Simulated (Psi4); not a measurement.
# BiH2Cl (SMILES [H][Bi]([H])[Cl]): levels of theory compared

We compute a comparison of 4 runs (BLYP/def2-TZVP, PBE/def2-TZVP, SVWN5/def2-TZVP, TPSS/def2-TZVP) of BiH2Cl. 

The results are computed with Psi4 1.11.

## Step 1: The structure to begin with

BiH2Cl: 4 atoms, total charge 0, spin state singlet. As SMILES, `[H][Bi]([H])[Cl]`. The Bi1–H3 distance was set to 3.186 Å, away from the relaxed value. At this shape a bond of the SMILES string is far longer than usual.

Bond lengths: Bi1–Cl4 2.502 Å, Bi1–H2 1.771 Å. Angles: H2–Bi1–Cl4 91.9°.

## Step 2: Energy and forces at BLYP/def2-TZVP (core potential) (run 1)

Contents of run.py:

```python
import numpy as np
from ase.calculators.psi4 import Psi4
from ase import Atoms

atoms = Atoms(['Bi', 'H', 'H', 'Cl'], positions=[
    [0.603964, -0.865527, 1.701183],
    [2.044284, -0.870937, 0.670883],
    [-0.588940, 1.398780, -0.196480],
    [-0.468756, -2.681417, 0.354653],
])
calc = Psi4(atoms=atoms, method='blyp', basis='def2-TZVP', memory='1600MB', num_threads=1, charge=0, multiplicity=1, label='biclh2')
calc.psi4.set_options({'puream': True, 'e_convergence': 1e-09, 'd_convergence': 1e-08, 'scf_type': 'pk', 'dft_radial_points': 99, 'dft_spherical_points': 590})
atoms.calc = calc

forces = atoms.get_forces()
print(f'energy: {atoms.get_potential_energy():.6f} eV')
print('forces / eV A^-1')
print(np.round(forces, 5))
```

On the command line:

```console
python run.py
```

biclh2.dat:

```text
[...]
    !!!  WARNING: ECP capability is in beta. Please check occupations closely.  !!!
[...]
  Running in c1 symmetry.
[...]
  Nuclear repulsion =   98.602484298825487
[...]
  Multiplicity = 1
[...]
  Nalpha       = 21
  Nbeta        = 21
[...]
    Number of basis functions: 99
[...]
   @RKS iter   1:  -675.11836513848959   -7.98054e-01   1.03767e-02 DIIS/ADIIS
[...]
   @RKS iter  23:  -675.94890093218066   -2.72848e-12   9.95411e-09 DIIS
[...]
    Orbital Energies [Eh]
    ---------------------
    Doubly Occupied:
       1A   -100.708175     2A     -9.156116     3A     -6.985085
       4A     -6.978693     5A     -6.977567     6A     -5.837577
       7A     -3.609676     8A     -3.607892     9A     -3.602892
      10A     -1.037459    11A     -1.035157    12A     -1.032267
      13A     -1.030423    14A     -1.029220    15A     -0.723363
      16A     -0.574963    17A     -0.327661    18A     -0.304614
      19A     -0.282205    20A     -0.260672    21A     -0.212186
[...]
  @RKS Final Energy:  -675.94890093218066
   => Energetics <=
    Nuclear Repulsion Energy =             98.6024842988254875
    One-Electron Energy =               -1205.9189871054920786
    Two-Electron Energy =                 477.3453850782132690
    DFT Exchange-Correlation Energy =     -45.9777832037272489
    Empirical Dispersion Energy =           0.0000000000000000
    VV10 Nonlocal Energy =                  0.0000000000000000
    Total Energy =                       -675.9489009321806634
[...]
 Multipole Moments:
 ------------------------------------------------------------------------------------
     Multipole            Electronic (a.u.)      Nuclear  (a.u.)        Total (a.u.)
 ------------------------------------------------------------------------------------
 L = 1.  Multiply by 2.5417464519 to convert [e a0] to [Debye]
 Dipole X            :         22.7197752          -21.9700257            0.7497495
 Dipole Y            :         34.3544157          -34.3118163            0.0425994
 Dipole Z            :         34.0184767          -32.6445822            1.3738945
 Magnitude           :                                                    1.5657347
[...]
  -Total Gradient:
     Atom            X                  Y                   Z
    ------   -----------------  -----------------  -----------------
       1        0.023055256366    -0.015871126348     0.015435588811
       2       -0.010352972911    -0.000569903812     0.005991353325
       3       -0.010714301957     0.017745471271    -0.017205325294
       4       -0.001989721738    -0.001303967775    -0.004221131599
[...]
```

Standard output:

```text
energy: -18393.506476 eV
forces / eV A^-1
[[-1.18555  0.81613 -0.79373]
 [ 0.53237  0.02931 -0.30809]
 [ 0.55095 -0.91251  0.88473]
 [ 0.10232  0.06705  0.21706]]
```

It took 25 s on 1 thread of Intel Xeon at 2.60GHz (Ice Lake), shared host; peak memory 0.66 GiB.

## Step 3: A single-point energy at PBE/def2-TZVP (core potential) (run 2)

Contents of input.in:

```
memory 1600 mb

molecule {
  Bi     0.603964    -0.865527     1.701183
  H      2.044284    -0.870937     0.670883
  H     -0.588940     1.398780    -0.196480
  Cl    -0.468756    -2.681417     0.354653
  symmetry c1
}

set globals {
  basis                def2-TZVP
  reference            rks
  puream               true
  e_convergence        1e-09
  d_convergence        1e-08
  scf_type             pk
  dft_radial_points    99
  dft_spherical_points 590
}

E, wfn = energy('pbe', return_wfn=True)
oeprop(wfn, 'MAYER_INDICES', 'MULLIKEN_CHARGES', 'LOWDIN_CHARGES', title='PBE')
```

On the command line:

```console
psi4 input.in input.out -n 1
```

input.out:

```text
[...]
    !!!  WARNING: ECP capability is in beta. Please check occupations closely.  !!!
[...]
  Running in c1 symmetry.
[...]
  Nuclear repulsion =   98.602484298825487
[...]
  Multiplicity = 1
[...]
  Nalpha       = 21
  Nbeta        = 21
[...]
    Number of basis functions: 99
[...]
   @RKS iter   1:  -675.00307181841447   -8.12635e-01   1.03303e-02 ADIIS/DIIS
[...]
   @RKS iter  23:  -675.81377270338396   -8.17863e-10   8.55050e-09 DIIS
[...]
    Orbital Energies [Eh]
    ---------------------
    Doubly Occupied:
       1A   -100.648658     2A     -9.161937     3A     -6.983382
       4A     -6.976713     5A     -6.975600     6A     -5.836710
       7A     -3.610078     8A     -3.608387     9A     -3.603072
      10A     -1.041905    11A     -1.039677    12A     -1.036679
      13A     -1.034786    14A     -1.033652    15A     -0.729517
      16A     -0.579921    17A     -0.333690    18A     -0.309581
      19A     -0.287936    20A     -0.265611    21A     -0.216386
[...]
  @RKS Final Energy:  -675.81377270338396
   => Energetics <=
    Nuclear Repulsion Energy =             98.6024842988254875
    One-Electron Energy =               -1205.9611321197185134
    Two-Electron Energy =                 477.3764053480144867
    DFT Exchange-Correlation Energy =     -45.8315302305053436
    Empirical Dispersion Energy =           0.0000000000000000
    VV10 Nonlocal Energy =                  0.0000000000000000
    Total Energy =                       -675.8137727033839610
[...]
 Multipole Moments:
 ------------------------------------------------------------------------------------
     Multipole            Electronic (a.u.)      Nuclear  (a.u.)        Total (a.u.)
 ------------------------------------------------------------------------------------
 L = 1.  Multiply by 2.5417464519 to convert [e a0] to [Debye]
 Dipole X            :         22.7256701          -21.9700257            0.7556443
 Dipole Y            :         34.3940612          -34.3118163            0.0822449
 Dipole Z            :         33.9818422          -32.6445822            1.3372601
 Magnitude           :                                                    1.5381895
[...]
  Mulliken Charges: (a.u.)
   Center  Symbol    Alpha    Beta     Spin     Total
       1    BI    11.25576 11.25576  0.00000  0.48849
       2     H     0.51051  0.51051  0.00000 -0.02101
       3     H     0.57085  0.57085  0.00000 -0.14170
       4    CL     8.66289  8.66289  0.00000 -0.32577
   Total alpha = 21.00000, Total beta = 21.00000, Total charge = -0.00000
  Lowdin Charges: (a.u.)
   Center  Symbol    Alpha    Beta     Spin     Total
       1    BI    11.36109 11.36109  0.00000  0.27782
       2     H     0.52396  0.52396  0.00000 -0.04791
[...]
```

Run time: 20 s. Hardware: 1 thread of Intel Xeon at 2.60GHz (Ice Lake), shared host; peak memory 0.65 GiB.

## Step 4: The energy at SVWN5/def2-TZVP (core potential) (run 3)

Contents of job.in:

```
memory 1600 mb

molecule molecule1 {
  0 1
  Bi     0.603964    -0.865527     1.701183
  H      2.044284    -0.870937     0.670883
  H     -0.588940     1.398780    -0.196480
  Cl    -0.468756    -2.681417     0.354653
  units angstrom
  symmetry c1
  no_reorient
  no_com
}

set basis def2-TZVP
set puream true
set e_convergence 1e-09
set d_convergence 1e-08
set scf_type pk
set dft_radial_points 99
set dft_spherical_points 590

E, wfn = energy('scf', dft_functional={"name": "SVWN5", "x_functionals": {"LDA_X": {}}, "c_functionals": {"LDA_C_VWN": {}}}, return_wfn=True)
oeprop(wfn, 'MULLIKEN_CHARGES', 'LOWDIN_CHARGES', 'QUADRUPOLE', title='SCF')
```

On the command line:

```console
psi4 job.in job.out -n 1
```

job.out (excerpt; [...] marks lines left out):

```text
[...]
    !!!  WARNING: ECP capability is in beta. Please check occupations closely.  !!!
[...]
  Running in c1 symmetry.
[...]
  Nuclear repulsion =   98.602484298825487
[...]
  Multiplicity = 1
[...]
  Nalpha       = 21
  Nbeta        = 21
[...]
    Number of basis functions: 99
[...]
   @RKS iter   1:  -673.37231825357537   -7.74135e-01   1.03456e-02 ADIIS/DIIS
[...]
   @RKS iter  24:  -674.19936798202218   -2.27374e-13   3.36596e-09 DIIS
[...]
  @RKS Final Energy:  -674.19936798202218
   => Energetics <=
    Nuclear Repulsion Energy =             98.6024842988254875
    One-Electron Energy =               -1205.7853447547720407
    Two-Electron Energy =                 477.1393809038361837
    DFT Exchange-Correlation Energy =     -44.1558884299117125
    Empirical Dispersion Energy =           0.0000000000000000
    VV10 Nonlocal Energy =                  0.0000000000000000
    Total Energy =                       -674.1993679820221814
[...]
 Multipole Moments:
 ------------------------------------------------------------------------------------
     Multipole            Electronic (a.u.)      Nuclear  (a.u.)        Total (a.u.)
 ------------------------------------------------------------------------------------
 L = 1.  Multiply by 2.5417464519 to convert [e a0] to [Debye]
 Dipole X            :        -13.2205049           13.9417644            0.7212595
 Dipole Y            :        122.9608184         -122.7629718            0.1978466
 Dipole Z            :        -85.0271560           86.2295505            1.2023945
 Magnitude           :                                                    1.4160194
 L = 2.  Multiply by 1.3450342976 to convert [e a0^2] to [Debye ang]
 Quadrupole XX       :        -91.6063241           59.4623804          -32.1439438
 Quadrupole XY       :        -24.9147530           24.0703723           -0.8443808
[...]
  Mulliken Charges: (a.u.)
   Center  Symbol    Alpha    Beta     Spin     Total
       1    BI    11.30001 11.30001  0.00000  0.39999
       2     H     0.49579  0.49579  0.00000  0.00842
       3     H     0.55454  0.55454  0.00000 -0.10908
       4    CL     8.64966  8.64966  0.00000 -0.29932
   Total alpha = 21.00000, Total beta = 21.00000, Total charge =  0.00000
  Lowdin Charges: (a.u.)
   Center  Symbol    Alpha    Beta     Spin     Total
       1    BI    11.39362 11.39362  0.00000  0.21276
       2     H     0.51367  0.51367  0.00000 -0.02734
[...]
```

Run time: 11 s. Hardware: 1 thread of Intel Xeon at 2.60GHz (Ice Lake), shared host; peak memory 0.53 GiB.

## Step 5: Energy and forces at TPSS/def2-TZVP (core potential) (run 4)

Contents of biclh2.inp:

```
memory 1600 mb

molecule geom {
  Bi
  H 1 R2
  H 1 R3 2 A3
  Cl 1 R4 2 A4 3 D4

  R2 = 1.770895
  R3 = 3.1861
  A3 = 87.71712
  R4 = 2.502265
  A4 = 91.91277
  D4 = 91.91619
  units angstrom
  symmetry c1
  no_reorient
  no_com
}

set puream true
set e_convergence 1e-09
set d_convergence 1e-08
set scf_type pk
set dft_radial_points 99
set dft_spherical_points 590

e, wfn = gradient("tpss/def2-TZVP", return_wfn=True)
oeprop(wfn, "QUADRUPOLE", "MULLIKEN_CHARGES", "LOWDIN_CHARGES")
print_variables()
```

On the command line:

```console
psi4 -n 1 biclh2.inp biclh2.out
```

biclh2.out (excerpt; [...] marks lines left out):

```text
[...]
    !!!  WARNING: ECP capability is in beta. Please check occupations closely.  !!!
[...]
  Running in c1 symmetry.
[...]
  Nuclear repulsion =   98.602467480750562
[...]
  Multiplicity = 1
[...]
  Nalpha       = 21
  Nbeta        = 21
[...]
    Number of basis functions: 99
[...]
   @RKS iter   1:  -675.18266719400981   -9.12063e-01   9.88159e-03 ADIIS/DIIS
[...]
   @RKS iter  23:  -675.93539462221531   -7.61702e-12   6.53514e-09 DIIS
[...]
  @RKS Final Energy:  -675.93539462221531
   => Energetics <=
    Nuclear Repulsion Energy =             98.6024674807505619
    One-Electron Energy =               -1205.8625568067443510
    Two-Electron Energy =                 477.2826780192631304
    DFT Exchange-Correlation Energy =     -45.9579833154847393
    Empirical Dispersion Energy =           0.0000000000000000
    VV10 Nonlocal Energy =                  0.0000000000000000
    Total Energy =                       -675.9353946222153127
[...]
  -Total Gradient:
     Atom            X                  Y                   Z
    ------   -----------------  -----------------  -----------------
       1       -0.014568652909    -0.032171731620     0.006799047282
       2        0.000787217971     0.000384534171    -0.008386814200
       3        0.001851073031     0.029836426884     0.001358412633
       4        0.011949853385     0.001971110194     0.000263406115
[...]
 Multipole Moments:
 ------------------------------------------------------------------------------------
     Multipole            Electronic (a.u.)      Nuclear  (a.u.)        Total (a.u.)
 ------------------------------------------------------------------------------------
 L = 1.  Multiply by 2.5417464519 to convert [e a0] to [Debye]
 Dipole X            :        -53.2659780           52.0927953           -1.1731827
 Dipole Y            :         -4.3449700            3.2379254           -1.1070446
 Dipole Z            :         -1.4135452            1.2284634           -0.1850819
 Magnitude           :                                                    1.6236257
 L = 2.  Multiply by 1.3450342976 to convert [e a0^2] to [Debye ang]
 Quadrupole XX       :       -324.3684046          290.3641915          -34.0042131
 Quadrupole XY       :         16.1063789          -15.0385078            1.0678711
[...]
  Mulliken Charges: (a.u.)
   Center  Symbol    Alpha    Beta     Spin     Total
[...]
```

It took 55 s on 1 thread of Intel Xeon at 2.60GHz (Ice Lake), shared host; peak memory 0.8 GiB.

## Step 6: All runs side by side

```tsv
run	level	task	energy (Eh)	dipole moment (D)	HOMO energy (eV)	LUMO energy (eV)	wall time
1	BLYP/def2-TZVP (core potential)	gradient	-675.948901	3.98	-5.77	-4.31	25 s
2	PBE/def2-TZVP (core potential)	energy	-675.813773	3.91	-5.89	-4.38	20 s
3	SVWN5/def2-TZVP (core potential)	energy	-674.199368	3.60	-6.03	-4.53	11 s
4	TPSS/def2-TZVP (core potential)	gradient	-675.935395	4.13	-5.99	-4.40	55 s
```

## Step 7: Outcome

```
                       quantity          value
            run 4: total energy  -675.93539 Eh
           run 4: dipole moment         4.13 D
             run 4: HOMO energy       -5.99 eV
             run 4: LUMO energy       -4.40 eV
           run 4: HOMO–LUMO gap        1.60 eV
run 4: largest force on an atom     1.849 eV/Å
```

In words: The dipole moment (its size) runs from 3.60 D (SVWN5/def2-TZVP) to 4.13 D (TPSS/def2-TZVP). The HOMO–LUMO gap runs from 1.46 eV (BLYP/def2-TZVP) to 1.60 eV (TPSS/def2-TZVP). Totals of different functionals can't be ranked against each other. In runs 1, 2, 3, 4 a closed-shell determinant meets a far-stretched bond, which it describes badly. All runs together took 1.8 min, the longest 55 s.
